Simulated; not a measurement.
**Lu3W (element-swapped structure): how the settings move a single-point run**

How sensitive is a single-point run of Lu3W (element-swapped structure) to its settings? A reference run comes first, then four runs with altered input.

Computed with an electronic-structure code (reference: DFT PBEsol, plane waves, PAW, scalar-relativistic, no spin polarisation, unless a step's input says otherwise).

## (1) Starting point

The structure is cubic, space group Fm-3m (No. 225). The conventional cell has a = 7.706 Å, b = 7.706 Å, c = 7.706 Å, α = 90.00°, β = 90.00°, γ = 90.00°. Lu (site symmetry m-3m) has 8 Lu at 3.34 Å as nearest neighbours. W (site symmetry m-3m) has 8 Lu at 3.34 Å as nearest neighbours. Lu (site symmetry -43m) has 4 Lu at 3.34 Å and 4 W at 3.34 Å as nearest neighbours.

Structure file:

```
Lu W
1.0
     0.00000    3.85308    3.85308
     3.85308    0.00000    3.85308
     3.85308    3.85308    0.00000
Lu W
3 1
Direct
  0.50000 0.50000 0.50000
  0.25000 0.25000 0.25000
  0.75000 0.75000 0.75000
  0.00000 0.00000 0.00000
```

## (2) Baseline

input.yaml

```yaml
crystal:
  lattice:
    - [0.0, 3.853075, 3.853075]
    - [3.853075, 0.0, 3.853075]
    - [3.853075, 3.853075, 0.0]
  atoms:
    - { symbol: Lu, position: [0.5, 0.5, 0.5] }
    - { symbol: W, position: [0.0, 0.0, 0.0] }
    - { symbol: Lu, position: [0.25, 0.25, 0.25] }
    - { symbol: Lu, position: [0.75, 0.75, 0.75] }
  symmetry: { tolerance: 0.0003 }
kpoints:
  mp_grid: { grid: [4, 4, 4], shift: [0, 0, 0] }
magnetization:
  spin_polarized: false
scf:
  occupations: { method: fermi_dirac, width: 0.0119 }
hamiltonian:
  pseudopotentials: { kind: paw }
  xc: pbesol
basis:
  ecutwfc: 420
output:
  forces: true
  stress: true
  eigenvalues: true
```

Command:

```
dft run input.yaml --threads 1 --pin off --max-ram 2560MiB --backend cpu --events-out ev --progress --plain --runs-dir out
```

Output (excerpt; [...] marks lines left out):

```text
Warning: RAYON_NUM_THREADS=1 ignored (pool sized by the plan → 1); use --threads N
[...]
Pseudopotentials: kind: paw
Pseudopotential: Lu, paw, valence charge 25, recommended cutoff 420 eV (normal), Lu.paw
Pseudopotential: W, paw, valence charge 14, recommended cutoff 420 eV (normal), W.paw
Functional definition: PBEsol
[...]
Crystal: 4 atoms, lattice volume = 114.407 Å³
Basis set: ecut = 420 eV, 2229 PW (Γ), exchange–correlation on 80×80×80 points (8 copies of the dense FFT grid, shifted against one another)
Bands: 54, of which v1, the nominal top of the filled ones, is band 45 counted from 1 (44 counted from 0)
Symmetry: 48 space group operations
Space group: Fm-3m (ITA 225), of the structure as read, at distance tolerance 1.5e-3 Å
k-points: 8 of 64
[...]
SCF iter   1: F=—  HF=-54087.974528 eV  |F-HF|=—  |Δ(HF+E_count)|=         —  Δρ=1.11e-2  dr2=3.79e-1  ethr=1.77e-3  ⟨swp⟩=7.1  Hψ=1736  notcnv=0
[...]
SCF iter  11: F=-54087.927743 eV  HF=-54087.927743 eV  |F-HF|=1.02e-8  |Δ(HF+E_count)|=   4.66e-8  Δρ=1.65e-6  dr2=9.93e-9  ethr=8.11e-11  ⟨swp⟩=6.1  Hψ=1982  notcnv=0
[...]
SCF converged after 11 iterations
Free energy (F): -54087.927743 eV
[...]
E sigma→0 (E₀):  -54087.926734 eV
Entropy (-TS):   -0.002018 eV (-0.505 meV/atom)
Fermi energy:    12.968909 eV
[...]
--- Forces (eV/Å), atoms counted from 1 ---
  atom   1  Lu     0.00000000    -0.00000000     0.00000000
  atom   2  W     -0.00000000     0.00000000    -0.00000000
  atom   3  Lu    -0.00000000     0.00000000     0.00000000
  atom   4  Lu     0.00000000     0.00000000     0.00000000
[...]
--- Stress (GPa, compression-positive) ---
      -13.747040      -0.000000      -0.000000
       -0.000000     -13.747040       0.000000
       -0.000000       0.000000     -13.747040
  P = ⅓ Tr σ = -13.7470 GPa (-137.470 kbar)
--- Band table (eV; the first three rows and the last of 8) ---
[...]
```

Run time: 3.8 s. Hardware: 1 thread of an x86-64 CPU, shared host; peak memory 0.45 GiB.

## (3) Variant: n_extra_bands 4, preconditioner resta

Edit input.yaml of step 2 so:

```diff
@@ -17,2 +17,4 @@
   occupations: { method: fermi_dirac, width: 0.0119 }
+  n_extra_bands: 4
+  mixing: { preconditioner: resta }
 hamiltonian:
@@ -26 +28,5 @@
   eigenvalues: true
+  write_density: true
+  write_potential: true
+  elf: true
+  volumetric_format: npy
```

Command:

```
dft run input.yaml --threads 1 --pin off --max-ram 2560MiB --backend cpu --events-out ev --progress --plain --runs-dir out
```

Output (excerpt; [...] marks lines left out):

```text
Warning: RAYON_NUM_THREADS=1 ignored (pool sized by the plan → 1); use --threads N
scf.n_extra_bands = 4 over 45 filled bands (N_el = 89.0): the run solves 49 bands
[...]
Pseudopotentials: kind: paw
Pseudopotential: Lu, paw, valence charge 25, recommended cutoff 420 eV (normal), Lu.paw
Pseudopotential: W, paw, valence charge 14, recommended cutoff 420 eV (normal), W.paw
Functional definition: PBEsol
[...]
Crystal: 4 atoms, lattice volume = 114.407 Å³
Basis set: ecut = 420 eV, 2229 PW (Γ), exchange–correlation on 80×80×80 points (8 copies of the dense FFT grid, shifted against one another)
Bands: 49, of which v1, the nominal top of the filled ones, is band 45 counted from 1 (44 counted from 0)
Symmetry: 48 space group operations
Space group: Fm-3m (ITA 225), of the structure as read, at distance tolerance 1.5e-3 Å
k-points: 8 of 64
[...]
SCF iter   1: F=—  HF=-54087.967372 eV  |F-HF|=—  |Δ(HF+E_count)|=         —  Δρ=1.12e-2  dr2=3.84e-1  ethr=1.77e-3  ⟨swp⟩=7.4  Hψ=1712  notcnv=0
[...]
SCF iter  11: F=-54087.927743 eV  HF=-54087.927743 eV  |F-HF|=8.54e-9  |Δ(HF+E_count)|=   1.11e-8  Δρ=2.19e-6  dr2=5.88e-9  ethr=1.12e-10  ⟨swp⟩=14.9  Hψ=4657  notcnv=0
[...]
SCF converged after 11 iterations
Free energy (F): -54087.927743 eV
[...]
E sigma→0 (E₀):  -54087.926734 eV
Entropy (-TS):   -0.002019 eV (-0.505 meV/atom)
Fermi energy:    12.968925 eV
[...]
--- Forces (eV/Å), atoms counted from 1 ---
  atom   1  Lu     0.00000000    -0.00000000     0.00000000
  atom   2  W     -0.00000000     0.00000000     0.00000000
  atom   3  Lu     0.00000000     0.00000000     0.00000000
  atom   4  Lu    -0.00000000     0.00000000     0.00000000
[...]
--- Stress (GPa, compression-positive) ---
      -13.746964      -0.000000       0.000000
        0.000000     -13.746964       0.000000
       -0.000000       0.000000     -13.746964
  P = ⅓ Tr σ = -13.7470 GPa (-137.470 kbar)
--- Band table (eV; the first three rows and the last of 8) ---
[...]
```

Run time: 3.8 s. Hardware: 1 thread of an x86-64 CPU, shared host; peak memory 0.46 GiB.

Energy and cycle count are those of the reference, so the change (band count and mixing) left the result and the number of cycles as they were.

## (4) A run with other settings

Edit input.yaml of step 2 so:

```diff
@@ -12,3 +12,3 @@
 kpoints:
-  mp_grid: { grid: [4, 4, 4], shift: [0, 0, 0] }
+  mp_grid: { grid: [1, 1, 1], shift: [0, 0, 0] }
 magnetization:
```

Command:

```
dft run input.yaml --threads 1 --pin off --max-ram 2560MiB --backend cpu --events-out ev --progress --plain --runs-dir out
```

Output (excerpt; [...] marks lines left out):

```text
Warning: RAYON_NUM_THREADS=1 ignored (pool sized by the plan → 1); use --threads N
[...]
Pseudopotentials: kind: paw
Pseudopotential: Lu, paw, valence charge 25, recommended cutoff 420 eV (normal), Lu.paw
Pseudopotential: W, paw, valence charge 14, recommended cutoff 420 eV (normal), W.paw
Functional definition: PBEsol
[...]
Crystal: 4 atoms, lattice volume = 114.407 Å³
Basis set: ecut = 420 eV, 2229 PW (Γ), exchange–correlation on 80×80×80 points (8 copies of the dense FFT grid, shifted against one another)
Bands: 54, of which v1, the nominal top of the filled ones, is band 45 counted from 1 (44 counted from 0)
Symmetry: 48 space group operations
Space group: Fm-3m (ITA 225), of the structure as read, at distance tolerance 1.5e-3 Å
k-points: 1
[...]
SCF iter   1: F=—  HF=-54087.765747 eV  |F-HF|=—  |Δ(HF+E_count)|=         —  Δρ=1.36e-2  dr2=1.40e-1  ethr=1.77e-3  ⟨swp⟩=6.0  Hψ=183  notcnv=0
[...]
SCF iter  10: F=-54087.720426 eV  HF=-54087.720426 eV  |F-HF|=9.33e-9  |Δ(HF+E_count)|=   3.78e-7  Δρ=2.14e-6  dr2=5.76e-9  ethr=5.25e-11  ⟨swp⟩=7.0  Hψ=246  notcnv=0
[...]
SCF converged after 10 iterations
Free energy (F): -54087.720426 eV
[...]
E sigma→0 (E₀):  -54087.695681 eV
Entropy (-TS):   -0.049491 eV (-12.373 meV/atom)
Fermi energy:    12.924296 eV
[...]
--- Forces (eV/Å), atoms counted from 1 ---
  atom   1  Lu    -0.00000000    -0.00000000    -0.00000000
  atom   2  W      0.00000000     0.00000000    -0.00000000
  atom   3  Lu     0.00000000     0.00000000     0.00000000
  atom   4  Lu     0.00000000     0.00000000    -0.00000000
[...]
--- Stress (GPa, compression-positive) ---
      -21.509935       0.000000      -0.000000
        0.000000     -21.509935      -0.000000
        0.000000       0.000000     -21.509935
  P = ⅓ Tr σ = -21.5099 GPa (-215.099 kbar)
--- Band table (eV) ---
[...]
```

Wall time 1.2 s (1 thread of an x86-64 CPU, shared host); peak memory 0.39 GiB.

## (5) Can this result be trusted?

The program finished normally. That alone doesn't make the input a sound one.

In the input, kpoints.mp_grid.grid is [1, 1, 1]. Band dispersion is ignored when only one k-point is used.

The way back: set kpoints.mp_grid.grid to [4, 4, 4].

Changing the k-point mesh moves the energy by +51.8 meV/atom, and the pressure goes from -13.7 to -21.5 GPa. The energy is not variational in the mesh, so the sign tells nothing. Cost: 10 SCF cycles against 11, 1.2 s against 3.8 s.

## (6) Changing settings: symmetry.detect false, tolerance left out

Edit input.yaml of step 2 so:

```diff
@@ -10,3 +10,3 @@
     - { symbol: Lu, position: [0.75, 0.75, 0.75] }
-  symmetry: { tolerance: 0.0003 }
+  symmetry: { detect: false }
 kpoints:
@@ -26 +26,5 @@
   eigenvalues: true
+  write_density: true
+  write_potential: true
+  elf: true
+  volumetric_format: npy
```

Command:

```
dft run input.yaml --threads 1 --pin off --max-ram 2560MiB --backend cpu --events-out ev --progress --plain --runs-dir out
```

Output (excerpt; [...] marks lines left out):

```text
Warning: RAYON_NUM_THREADS=1 ignored (pool sized by the plan → 1); use --threads N
[...]
Pseudopotentials: kind: paw
Pseudopotential: Lu, paw, valence charge 25, recommended cutoff 420 eV (normal), Lu.paw
Pseudopotential: W, paw, valence charge 14, recommended cutoff 420 eV (normal), W.paw
Functional definition: PBEsol
[...]
Crystal: 4 atoms, lattice volume = 114.407 Å³
Basis set: ecut = 420 eV, 2229 PW (Γ), exchange–correlation on 80×80×80 points (8 copies of the dense FFT grid, shifted against one another)
Bands: 54, of which v1, the nominal top of the filled ones, is band 45 counted from 1 (44 counted from 0)
Symmetry: 1 space group operations
k-points: 36 of 64 (time reversal used)
[...]
SCF iter   1: F=—  HF=-54087.973714 eV  |F-HF|=—  |Δ(HF+E_count)|=         —  Δρ=1.11e-2  dr2=3.80e-1  ethr=1.77e-3  ⟨swp⟩=7.0  Hψ=7701  notcnv=0
[...]
SCF iter   9: F=-54087.927743 eV  HF=-54087.927743 eV  |F-HF|=4.30e-8  |Δ(HF+E_count)|=   5.03e-6  Δρ=6.85e-6  dr2=3.98e-8  ethr=1.12e-10  ⟨swp⟩=20.5  Hψ=25693  notcnv=0
[...]
SCF converged after 9 iterations
Free energy (F): -54087.927743 eV
[...]
E sigma→0 (E₀):  -54087.926734 eV
Entropy (-TS):   -0.002020 eV (-0.505 meV/atom)
Fermi energy:    12.968919 eV
[...]
--- Forces (eV/Å), atoms counted from 1 ---
  atom   1  Lu    -0.00000145    -0.00000058     0.00000115
  atom   2  W      0.00000101    -0.00000004    -0.00000129
  atom   3  Lu     0.00000144     0.00000499     0.00000254
  atom   4  Lu    -0.00000186    -0.00000538    -0.00000078
[...]
--- Stress (GPa, compression-positive) ---
      -13.747083      -0.000004      -0.000018
       -0.000005     -13.747077      -0.000013
       -0.000017      -0.000013     -13.747078
  P = ⅓ Tr σ = -13.7471 GPa (-137.471 kbar)
--- Band table (eV; the first three rows and the last of 36) ---
[...]
```

Run time: 23 s. Hardware: 1 thread of an x86-64 CPU, shared host; peak memory 0.5 GiB.

The changed use of symmetry doesn't alter the result here (within 0.5 meV/atom).

## (7) Changed: preconditioner none

Edit input.yaml of step 2 so:

```diff
@@ -17,2 +17,3 @@
   occupations: { method: fermi_dirac, width: 0.0119 }
+  mixing: { preconditioner: none }
 hamiltonian:
```

Command:

```
dft run input.yaml --threads 1 --pin off --max-ram 2560MiB --backend cpu --events-out ev --progress --plain --runs-dir out
```

Output (excerpt; [...] marks lines left out):

```text
Warning: RAYON_NUM_THREADS=1 ignored (pool sized by the plan → 1); use --threads N
[...]
Pseudopotentials: kind: paw
Pseudopotential: Lu, paw, valence charge 25, recommended cutoff 420 eV (normal), Lu.paw
Pseudopotential: W, paw, valence charge 14, recommended cutoff 420 eV (normal), W.paw
Functional definition: PBEsol
[...]
Crystal: 4 atoms, lattice volume = 114.407 Å³
Basis set: ecut = 420 eV, 2229 PW (Γ), exchange–correlation on 80×80×80 points (8 copies of the dense FFT grid, shifted against one another)
Bands: 54, of which v1, the nominal top of the filled ones, is band 45 counted from 1 (44 counted from 0)
Symmetry: 48 space group operations
Space group: Fm-3m (ITA 225), of the structure as read, at distance tolerance 1.5e-3 Å
k-points: 8 of 64
[...]
SCF iter   1: F=—  HF=-54087.974528 eV  |F-HF|=—  |Δ(HF+E_count)|=         —  Δρ=1.11e-2  dr2=3.79e-1  ethr=1.77e-3  ⟨swp⟩=7.1  Hψ=1736  notcnv=0
[...]
SCF iter  11: F=-54087.927743 eV  HF=-54087.927743 eV  |F-HF|=8.57e-8  |Δ(HF+E_count)|=   7.27e-8  Δρ=5.64e-6  dr2=9.21e-8  ethr=1.12e-10  ⟨swp⟩=13.5  Hψ=3200  notcnv=0
[...]
SCF converged after 11 iterations
Free energy (F): -54087.927743 eV
[...]
E sigma→0 (E₀):  -54087.926735 eV
Entropy (-TS):   -0.002017 eV (-0.504 meV/atom)
Fermi energy:    12.968892 eV
[...]
--- Forces (eV/Å), atoms counted from 1 ---
  atom   1  Lu     0.00000000    -0.00000000    -0.00000000
  atom   2  W     -0.00000000     0.00000000     0.00000000
  atom   3  Lu     0.00000000     0.00000000     0.00000000
  atom   4  Lu    -0.00000000     0.00000000     0.00000000
[...]
--- Stress (GPa, compression-positive) ---
      -13.747128      -0.000000       0.000000
       -0.000000     -13.747128       0.000000
       -0.000000      -0.000000     -13.747128
  P = ⅓ Tr σ = -13.7471 GPa (-137.471 kbar)
--- Band table (eV; the first three rows and the last of 8) ---
[...]
```

Run time: 3.5 s. Hardware: 1 thread of an x86-64 CPU, shared host; peak memory 0.46 GiB.

Energy and cycle count are those of the reference, so the change (mixing) left the result and the number of cycles as they were.

## (8) Comparison

| run | ending | energy change | pressure (GPa) | gap (eV) | force (eV/Å) | cycles | time |
| --- | --- | --- | --- | --- | --- | --- | --- |
| reference | converged | 0 | -13.7 | 0.00 | 0.00 | 11 | 3.8 s |
| 1: n_extra_bands 4, preconditioner resta | converged | 0.0 meV/atom | -13.7 | 0.00 | 0.00 | 11 | 3.8 s |
| 2: mp_grid.grid [1, 1, 1] | converged | +51.8 meV/atom | -21.5 | 0.00 | 0.00 | 10 | 1.2 s |
| 3: symmetry.detect false, tolerance left out | converged | 0.0 meV/atom | -13.7 | 0.00 | 0.00 | 9 | 23 s |
| 4: preconditioner none | converged | 0.0 meV/atom | -13.7 | 0.00 | 0.00 | 11 | 3.5 s |

Times don't compare one to one where runs were asked for different outputs or read a saved state (see the inputs); cycles may leave out searches for a lower state.

Residual by cycle in the longest SCF loop of each run; runs are numbered as in the table. The quantity is the density residual dr2, in eV.

| cycle | reference | run 1 | run 2 | run 3 | run 4 |
| --- | --- | --- | --- | --- | --- |
| 1 | 0.379 | 0.384 | 0.14 | 0.38 | 0.379 |
| 2 | 0.0886 | 0.324 | 0.0529 | 0.0889 | 9.65 |
| 3 | 0.00527 | 0.00964 | 0.0237 | 0.00509 | 0.0628 |
| 4 | 0.00234 | 0.00565 | 0.00272 | 0.00229 | 0.00568 |
| 5 | 0.00795 | 0.00451 | 3.7e-4 | 0.00673 | 0.00748 |
| 6 | 5.0e-5 | 7.9e-4 | 3.5e-5 | 1.5e-4 | 6.8e-4 |
| 7 | 3.6e-5 | 2.2e-5 | 1.2e-5 | 2.9e-5 | 3.9e-5 |
| 8 | 2.6e-5 | 3.6e-6 | 3.7e-7 | 2.5e-5 | 3.9e-6 |
| 9 | 3.8e-6 | 3.9e-6 | 4.7e-8 | 4.0e-8 | 2.6e-6 |
| 10 | 7.2e-8 | 3.0e-7 | 5.8e-9 | - | 9.0e-7 |
| 11 | 9.9e-9 | 5.9e-9 | - | - | 9.2e-8 |

**Reading.** Of the converged runs whose energies compare with the reference's, «mp_grid.grid [1, 1, 1]» moves the energy most (+51.8 meV/atom). The structure is not at rest: the sound run finds -14 GPa, so these are no properties of the relaxed crystal. 

The reference has limits of its own: it is run without spin, though an odd electron count or open d shells could carry moments; its mesh is coarse for a cell with so small a gap or none; the structure is made up and not relaxed.
